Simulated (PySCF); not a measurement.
# How the numerical set-up moves the result for AsF⁺

Aim: see how much the energy and properties of AsF⁺ depend on the numerical set-up.

Computed with PySCF 2.14.0. Level: method and basis as typed in the scripts.

## 1. Starting geometry

AsF⁺: 2 atoms, charge 1, spin multiplicity 2.

Bond lengths: As1–F2 1.890 Å.

## 2. The base run

The input, input.py:

```python
from pyscf import gto, scf
from pyscf.geomopt.geometric_solver import optimize

mol = gto.M(
    atom='As 0 0 0; F 0 0 1.89',
    basis='pcseg-1',
    charge=1,
    spin=1,
    verbose=4,
)
mf = scf.UHF(mol)
mf.kernel()
mol_eq = optimize(mf, maxsteps=30)
print('optimised geometry (angstrom)')
print(mol_eq.tostring('raw'))
print('orbital energies (hartree):', [e[max(0, n-3):n+3].round(4) for e, n in zip(mf.mo_energy, mol.nelec)])
```

Launch:

```console
$ OMP_NUM_THREADS=1 python input.py
```

Its log is not repeated here.

In short: at the starting geometry E(SCF) = -2332.944221 Eh, 13 cycles, ⟨S²⟩ = 0.761, optimised bond 1.682 Å in 5 steps; the optimisation lowers the energy by 0.610 eV.

## 3. Sbkjc (core potential on)

Edit 1 changes basis set: pcseg-1 → sbkjc; core potential: off → on. The core potential changes with it: totals don't compare.

Edit input.py of step 2 so:

```diff
@@ -5,3 +5,4 @@
     atom='As 0 0 0; F 0 0 1.89',
-    basis='pcseg-1',
+    basis='sbkjc',
+    ecp={'As': 'sbkjc', 'F': 'sbkjc'},
     charge=1,
```

Launch:

```console
$ OMP_NUM_THREADS=1 python input.py
```

Standard output:

```text
PySCF version 2.14.0

[INPUT] verbose = 4
[INPUT] num. atoms = 2
[INPUT] num. electrons = 11
[INPUT] charge = 1
[INPUT] spin (= nelec alpha-beta = 2S) = 1
[INPUT] symmetry False subgroup None
[INPUT] Mole.unit = angstrom
[INPUT] Symbol           X                Y                Z      unit          X                Y                Z       unit  Magmom
[INPUT]  1 As     0.000000000000   0.000000000000   0.000000000000 AA    0.000000000000   0.000000000000   0.000000000000 Bohr   0.0
[INPUT]  2 F      0.000000000000   0.000000000000   1.890000000000 AA    0.000000000000   0.000000000000   3.571582375428 Bohr   0.0

nuclear repulsion = 9.79957798
number of shells = 8
number of NR pGTOs = 36
number of NR cGTOs = 16
basis = sbkjc
ecp = {'As': 'sbkjc', 'F': 'sbkjc'}

******** <class 'pyscf.scf.uhf.UHF'> ********
method = UHF
initial guess = minao
damping factor = 0
level_shift factor = 0
DIIS = <class 'pyscf.scf.diis.CDIIS'>
diis_start_cycle = 1
diis_space = 8
diis_damp = 0
SCF conv_tol = 1e-09
SCF conv_tol_grad = None
SCF max_cycles = 50
direct_scf = True
direct_scf_tol = 1e-13
number electrons alpha = 6  beta = 5
Set gradient conv threshold to 3.16228e-05
init E= -28.2217194773014

[... the frontier-level lines of each cycle are left out ...]

cycle= 1 E= -28.978658180884  delta_E= -0.757  |g|= 1.05  |ddm|= 2.15
cycle= 2 E= -29.1857372456797  delta_E= -0.207  |g|= 0.832  |ddm|= 1.21
cycle= 3 E= -29.4992518900372  delta_E= -0.314  |g|= 0.0755  |ddm|= 0.601
cycle= 4 E= -29.5067158368036  delta_E= -0.00746  |g|= 0.0251  |ddm|= 0.156
cycle= 5 E= -29.5086137279327  delta_E= -0.0019  |g|= 0.012  |ddm|= 0.0799
cycle= 6 E= -29.5090854999467  delta_E= -0.000472  |g|= 0.00388  |ddm|= 0.0467
cycle= 7 E= -29.5091337130625  delta_E= -4.82e-05  |g|= 0.00278  |ddm|= 0.0126
cycle= 8 E= -29.5091835662576  delta_E= -4.99e-05  |g|= 0.0022  |ddm|= 0.0154
cycle= 9 E= -29.5092633774112  delta_E= -7.98e-05  |g|= 0.000661  |ddm|= 0.0463
cycle= 10 E= -29.5092672461271  delta_E= -3.87e-06  |g|= 0.000195  |ddm|= 0.0103
cycle= 11 E= -29.5092673678781  delta_E= -1.22e-07  |g|= 5e-05  |ddm|= 0.00199
cycle= 12 E= -29.5092673725218  delta_E= -4.64e-09  |g|= 1.67e-05  |ddm|= 0.000197
cycle= 13 E= -29.5092673734306  delta_E= -9.09e-10  |g|= 5.81e-06  |ddm|= 0.000112
Extra cycle  E= -29.5092673734928  delta_E= -6.23e-11  |g|= 3.69e-06  |ddm|= 9.99e-06
converged SCF energy = -29.5092673734928  <S^2> = 0.76386163  2S+1 = 2.0138139
Create scanner for <class 'pyscf.grad.uhf.Gradients'>
Create scanner for <class 'pyscf.scf.uhf.UHF'>
input.py

Current date and time:

#|     Arguments passed to driver run_optimizer():      |#
logIni                    <dir>
maxiter                   30
----------------------------------------------------------
Custom engine selected.
Bonds will be generated from interatomic distances less than 1.20 times sum of covalent radii
6 internal coordinates being used (instead of 6 Cartesians)
Internal coordinate system (atoms numbered from 1):
Distance 1-2
Translation-X 1-2
Translation-Y 1-2
Translation-Z 1-2
Rotation-A 1-2
Rotation-B 1-2
Rotation-C 1-2
> ===== Optimization Info: ====
> Job type: Energy minimization
> Maximum number of optimization cycles: 30
> Initial / maximum trust radius (Angstrom): 0.100 / 0.300
> Convergence Criteria:
> Will converge when all 5 criteria are reached:
>  |Delta-E| < 1.00e-06
>  RMS-Grad  < 3.00e-04
>  Max-Grad  < 4.50e-04
>  RMS-Disp  < 1.20e-03
>  Max-Disp  < 1.80e-03
> === End Optimization Info ===

Geometry optimization cycle 1
Cartesian coordinates (Angstrom)
 Atom        New coordinates             dX        dY        dZ
  As   0.000000   0.000000   0.000000    0.000000  0.000000  0.000000
   F   0.000000   0.000000   1.890000    0.000000  0.000000  0.000000

WARN: Mole.unit (angstrom) is changed to Bohr

New geometry
   1 As     0.000000000000   0.000000000000   0.000000000000 AA    0.000000000000   0.000000000000   0.000000000000 Bohr
   2 F      0.000000000000   0.000000000000   1.890000000000 AA    0.000000000000   0.000000000000   3.571582375428 Bohr

******** <class 'pyscf.scf.hf.UHF_Scanner'> ********
method = UHF_Scanner
initial guess = minao
damping factor = 0
level_shift factor = 0
DIIS = <class 'pyscf.scf.diis.CDIIS'>
diis_start_cycle = 1
diis_space = 8
diis_damp = 0
SCF conv_tol = 1e-09
SCF conv_tol_grad = None
SCF max_cycles = 50
direct_scf = True
direct_scf_tol = 1e-13
number electrons alpha = 6  beta = 5
Set gradient conv threshold to 3.16228e-05
init E= -29.5092673734928
cycle= 1 E= -29.5092673735189  delta_E= -2.6e-11  |g|= 2.67e-06  |ddm|= 6.2e-06
Extra cycle  E= -29.5092673735306  delta_E= -1.17e-11  |g|= 1.87e-06  |ddm|= 4.18e-06
converged SCF energy = -29.5092673735306  <S^2> = 0.76386112  2S+1 = 2.0138134

******** <class 'pyscf.grad.rhf.Gradients_Scanner'> for <class 'pyscf.scf.hf.UHF_Scanner'> ********
unit = Eh/Bohr
--------------- UHF_Scanner gradients ---------------
         x                y                z
0 As     0.0000000000    -0.0000000000    -0.0636972173
1 F    -0.0000000000     0.0000000000     0.0636972173
----------------------------------------------
cycle 1: E = -29.5092673735  dE = -29.5093  norm(grad) = 0.0900815
Step    0 : Gradient = 6.370e-02/6.370e-02 (rms/max) Energy = -29.5092673735
Hessian Eigenvalues: 5.00000e-02 5.00000e-02 5.00000e-02 ... 5.00000e-02 5.00000e-02 2.01397e-01

Geometry optimization cycle 2
Cartesian coordinates (Angstrom)
 Atom        New coordinates             dX        dY        dZ
  As  -0.000000   0.000000   0.083683   -0.000000  0.000000  0.083683
   F   0.000000  -0.000000   1.806317    0.000000 -0.000000 -0.083683
New geometry
   1 As    -0.000000000000   0.000000000000   0.083683269165 AA   -0.000000000000   0.000000000000   0.158138459929 Bohr
   2 F      0.000000000000  -0.000000000000   1.806316730835 AA    0.000000000000  -0.000000000000   3.413443915498 Bohr

******** <class 'pyscf.scf.hf.UHF_Scanner'> ********
method = UHF_Scanner
initial guess = minao
damping factor = 0
level_shift factor = 0
DIIS = <class 'pyscf.scf.diis.CDIIS'>
diis_start_cycle = 1
diis_space = 8
diis_damp = 0
SCF conv_tol = 1e-09
SCF conv_tol_grad = None
SCF max_cycles = 50
direct_scf = True
direct_scf_tol = 1e-13
number electrons alpha = 6  beta = 5
Set gradient conv threshold to 3.16228e-05
init E= -29.5730334563854
cycle= 1 E= -29.519209706274  delta_E= 0.0538  |g|= 0.0215  |ddm|= 0.132
cycle= 2 E= -29.5197924434732  delta_E= -0.000583  |g|= 0.013  |ddm|= 0.0348
cycle= 3 E= -29.519999942001  delta_E= -0.000207  |g|= 0.00868  |ddm|= 0.0181
cycle= 4 E= -29.5201576247655  delta_E= -0.000158  |g|= 0.00472  |ddm|= 0.0203
cycle= 5 E= -29.5202472528181  delta_E= -8.96e-05  |g|= 0.00213  |ddm|= 0.024
cycle= 6 E= -29.5202673099343  delta_E= -2.01e-05  |g|= 0.000667  |ddm|= 0.0131
cycle= 7 E= -29.5202690205792  delta_E= -1.71e-06  |g|= 0.000127  |ddm|= 0.00439
cycle= 8 E= -29.5202690680556  delta_E= -4.75e-08  |g|= 6.46e-05  |ddm|= 0.000435
cycle= 9 E= -29.5202690800789  delta_E= -1.2e-08  |g|= 2.71e-05  |ddm|= 0.00023
cycle= 10 E= -29.5202690817532  delta_E= -1.67e-09  |g|= 5.49e-06  |ddm|= 0.000106
cycle= 11 E= -29.520269081791  delta_E= -3.78e-11  |g|= 8.72e-07  |ddm|= 1.35e-05
Extra cycle  E= -29.5202690817917  delta_E= -6.82e-13  |g|= 4.09e-07  |ddm|= 1.23e-06
converged SCF energy = -29.5202690817917  <S^2> = 0.75306247  2S+1 = 2.0030601

******** <class 'pyscf.grad.rhf.Gradients_Scanner'> for <class 'pyscf.scf.hf.UHF_Scanner'> ********
unit = Eh/Bohr
--------------- UHF_Scanner gradients ---------------
         x                y                z
0 As    -0.0000000000    -0.0000000000     0.0049080187
1 F     0.0000000000     0.0000000000    -0.0049080187
----------------------------------------------
cycle 2: E = -29.5202690818  dE = -0.0110017  norm(grad) = 0.00694099
Step    1 : Displace = 8.368e-02/8.368e-02 (rms/max) Trust = 1.000e-01 (=) Grad = 4.908e-03/4.908e-03 (rms/max) E (change) = -29.5202690818 (-1.100e-02) Quality = 1.092
Hessian Eigenvalues: 5.00000e-02 5.00000e-02 5.00000e-02 ... 5.00000e-02 5.00000e-02 2.16915e-01

Geometry optimization cycle 3
Cartesian coordinates (Angstrom)
 Atom        New coordinates             dX        dY        dZ
  As   0.000000   0.000000   0.077697    0.000000  0.000000 -0.005987
   F  -0.000000  -0.000000   1.812303   -0.000000 -0.000000  0.005987
New geometry
   1 As     0.000000000000   0.000000000000   0.077696567914 AA    0.000000000000   0.000000000000   0.146825234175 Bohr
   2 F     -0.000000000000  -0.000000000000   1.812303432086 AA   -0.000000000000  -0.000000000000   3.424757141253 Bohr

******** <class 'pyscf.scf.hf.UHF_Scanner'> ********
method = UHF_Scanner
initial guess = minao
damping factor = 0
level_shift factor = 0
DIIS = <class 'pyscf.scf.diis.CDIIS'>
diis_start_cycle = 1
diis_space = 8
diis_damp = 0
SCF conv_tol = 1e-09
SCF conv_tol_grad = None
SCF max_cycles = 50
direct_scf = True
direct_scf_tol = 1e-13
number electrons alpha = 6  beta = 5
Set gradient conv threshold to 3.16228e-05
init E= -29.5159908034637
cycle= 1 E= -29.5202954055952  delta_E= -0.0043  |g|= 0.00148  |ddm|= 0.0108
cycle= 2 E= -29.5202976168691  delta_E= -2.21e-06  |g|= 0.000808  |ddm|= 0.00216
cycle= 3 E= -29.5202982068423  delta_E= -5.9e-07  |g|= 0.000476  |ddm|= 0.00097
cycle= 4 E= -29.5202985491627  delta_E= -3.42e-07  |g|= 0.000184  |ddm|= 0.000878
cycle= 5 E= -29.5202986590345  delta_E= -1.1e-07  |g|= 7.5e-05  |ddm|= 0.000738
cycle= 6 E= -29.5202986808955  delta_E= -2.19e-08  |g|= 3.86e-05  |ddm|= 0.000338
cycle= 7 E= -29.5202986885435  delta_E= -7.65e-09  |g|= 7.11e-06  |ddm|= 0.000304
cycle= 8 E= -29.5202986887084  delta_E= -1.65e-10  |g|= 2.07e-06  |ddm|= 3.92e-05
Extra cycle  E= -29.5202986887166  delta_E= -8.21e-12  |g|= 1.4e-06  |ddm|= 3.23e-06
converged SCF energy = -29.5202986887166  <S^2> = 0.75311184  2S+1 = 2.0031094

******** <class 'pyscf.grad.rhf.Gradients_Scanner'> for <class 'pyscf.scf.hf.UHF_Scanner'> ********
unit = Eh/Bohr
--------------- UHF_Scanner gradients ---------------
         x                y                z
0 As     0.0000000000    -0.0000000000    -0.0022250651
1 F    -0.0000000000     0.0000000000     0.0022250651
----------------------------------------------
cycle 3: E = -29.5202986887  dE = -2.96069e-05  norm(grad) = 0.00314672
Step    2 : Displace = 5.987e-03/5.987e-03 (rms/max) Trust = 1.414e-01 (+) Grad = 2.225e-03/2.225e-03 (rms/max) E (change) = -29.5202986887 (-2.961e-05) Quality = 0.533
Hessian Eigenvalues: 5.00000e-02 5.00000e-02 5.00000e-02 ... 5.00000e-02 5.00000e-02 3.15254e-01

Geometry optimization cycle 4
Cartesian coordinates (Angstrom)
 Atom        New coordinates             dX        dY        dZ
  As  -0.000000   0.000000   0.079564   -0.000000  0.000000  0.001867
   F   0.000000  -0.000000   1.810436    0.000000 -0.000000 -0.001867
New geometry
   1 As    -0.000000000000   0.000000000000   0.079564035114 AA   -0.000000000000   0.000000000000   0.150354235730 Bohr
   2 F      0.000000000000  -0.000000000000   1.810435964886 AA    0.000000000000  -0.000000000000   3.421228139698 Bohr

******** <class 'pyscf.scf.hf.UHF_Scanner'> ********
method = UHF_Scanner
initial guess = minao
damping factor = 0
level_shift factor = 0
DIIS = <class 'pyscf.scf.diis.CDIIS'>
diis_start_cycle = 1
diis_space = 8
diis_damp = 0
SCF conv_tol = 1e-09
SCF conv_tol_grad = None
SCF max_cycles = 50
direct_scf = True
direct_scf_tol = 1e-13
number electrons alpha = 6  beta = 5
Set gradient conv threshold to 3.16228e-05
init E= -29.5216370745348
cycle= 1 E= -29.5203063903555  delta_E= 0.00133  |g|= 0.000462  |ddm|= 0.00335
cycle= 2 E= -29.5203066070877  delta_E= -2.17e-07  |g|= 0.000252  |ddm|= 0.000675
cycle= 3 E= -29.5203066651124  delta_E= -5.8e-08  |g|= 0.000149  |ddm|= 0.000305
cycle= 4 E= -29.520306698712  delta_E= -3.36e-08  |g|= 5.81e-05  |ddm|= 0.000276
cycle= 5 E= -29.5203067095991  delta_E= -1.09e-08  |g|= 2.38e-05  |ddm|= 0.000233
cycle= 6 E= -29.5203067117946  delta_E= -2.2e-09  |g|= 1.2e-05  |ddm|= 0.000109
cycle= 7 E= -29.5203067125101  delta_E= -7.15e-10  |g|= 2.16e-06  |ddm|= 9.27e-05
Extra cycle  E= -29.520306712518  delta_E= -7.96e-12  |g|= 1.37e-06  |ddm|= 3.81e-06
converged SCF energy = -29.520306712518  <S^2> = 0.75309534  2S+1 = 2.003093

******** <class 'pyscf.grad.rhf.Gradients_Scanner'> for <class 'pyscf.scf.hf.UHF_Scanner'> ********
unit = Eh/Bohr
--------------- UHF_Scanner gradients ---------------
         x                y                z
0 As     0.0000000000    -0.0000000000    -0.0000422390
1 F    -0.0000000000     0.0000000000     0.0000422390
----------------------------------------------
cycle 4: E = -29.5203067125  dE = -8.0238e-06  norm(grad) = 5.9735e-05
Step    3 : Displace = 1.867e-03/1.867e-03 (rms/max) Trust = 1.414e-01 (=) Grad = 4.224e-05/4.224e-05 (rms/max) E (change) = -29.5203067125 (-8.024e-06) Quality = 1.022
Hessian Eigenvalues: 5.00000e-02 5.00000e-02 5.00000e-02 ... 5.00000e-02 5.00000e-02 3.09270e-01

Geometry optimization cycle 5
Cartesian coordinates (Angstrom)
 Atom        New coordinates             dX        dY        dZ
  As  -0.000000   0.000000   0.079600   -0.000000  0.000000  0.000036
   F   0.000000  -0.000000   1.810400    0.000000 -0.000000 -0.000036
New geometry
   1 As    -0.000000000000   0.000000000000   0.079600171738 AA   -0.000000000000   0.000000000000   0.150422524053 Bohr
   2 F      0.000000000000  -0.000000000000   1.810399828262 AA    0.000000000000  -0.000000000000   3.421159851375 Bohr

******** <class 'pyscf.scf.hf.UHF_Scanner'> ********
method = UHF_Scanner
initial guess = minao
damping factor = 0
level_shift factor = 0
DIIS = <class 'pyscf.scf.diis.CDIIS'>
diis_start_cycle = 1
diis_space = 8
diis_damp = 0
SCF conv_tol = 1e-09
SCF conv_tol_grad = None
SCF max_cycles = 50
direct_scf = True
direct_scf_tol = 1e-13
number electrons alpha = 6  beta = 5
Set gradient conv threshold to 3.16228e-05
init E= -29.5203325546026
cycle= 1 E= -29.5203067152632  delta_E= 2.58e-05  |g|= 8.95e-06  |ddm|= 6.51e-05
cycle= 2 E= -29.5203067153484  delta_E= -8.52e-11  |g|= 4.89e-06  |ddm|= 1.32e-05
Extra cycle  E= -29.5203067153737  delta_E= -2.54e-11  |g|= 3.26e-06  |ddm|= 6.83e-06
converged SCF energy = -29.5203067153737  <S^2> = 0.75309495  2S+1 = 2.0030926

******** <class 'pyscf.grad.rhf.Gradients_Scanner'> for <class 'pyscf.scf.hf.UHF_Scanner'> ********
unit = Eh/Bohr
--------------- UHF_Scanner gradients ---------------
         x                y                z
0 As     0.0000000000    -0.0000000000     0.0000011555
1 F    -0.0000000000     0.0000000000    -0.0000011555
----------------------------------------------
cycle 5: E = -29.5203067154  dE = -2.85571e-09  norm(grad) = 1.63413e-06
Step    4 : Displace = 3.614e-05/3.614e-05 (rms/max) Trust = 2.000e-01 (+) Grad = 1.156e-06/1.156e-06 (rms/max) E (change) = -29.5203067154 (-2.856e-09) Quality = 0.990
Hessian Eigenvalues: 5.00000e-02 5.00000e-02 5.00000e-02 ... 5.00000e-02 5.00000e-02 3.09270e-01
Converged! =D

    #| If this code has benefited your research, please support us by citing: |#
    #| Wang, L.-P.; Song, C.C. (2016) "Geometry optimization made simple with |#
    #| translation and rotation coordinates", J. Chem, Phys. 144, 214108.     |#
    #|                                     |#
optimised geometry (angstrom)
As         -0.00000000        0.00000000        0.07960017
F           0.00000000       -0.00000000        1.81039983
orbital energies (hartree): [array([-0.869 , -0.8185, -0.7028, -0.3618, -0.2289,  0.0298]), array([-0.8798, -0.8752, -0.8344, -0.3344, -0.2878, -0.2113])]
```

It took 2 s on 1 thread of Intel Xeon Platinum 8375C at 2.90GHz, shared host.

Outcome: at the starting geometry E(SCF) = -29.509267 Eh, 13 cycles, ⟨S²⟩ = 0.764, optimised bond 1.731 Å in 5 steps; the optimisation lowers the energy by 0.300 eV.

Relaxation path:

```csv
step,energy from step 1 (hartree)
1,0.000000
2,-0.011002
3,-0.011031
4,-0.011039
5,-0.011039
```

The bond:

```csv
bond,before (Å),after (Å),change (Å)
As1–F2,1.890,1.731,-0.159
```

(Continued in part 2 of 3.)
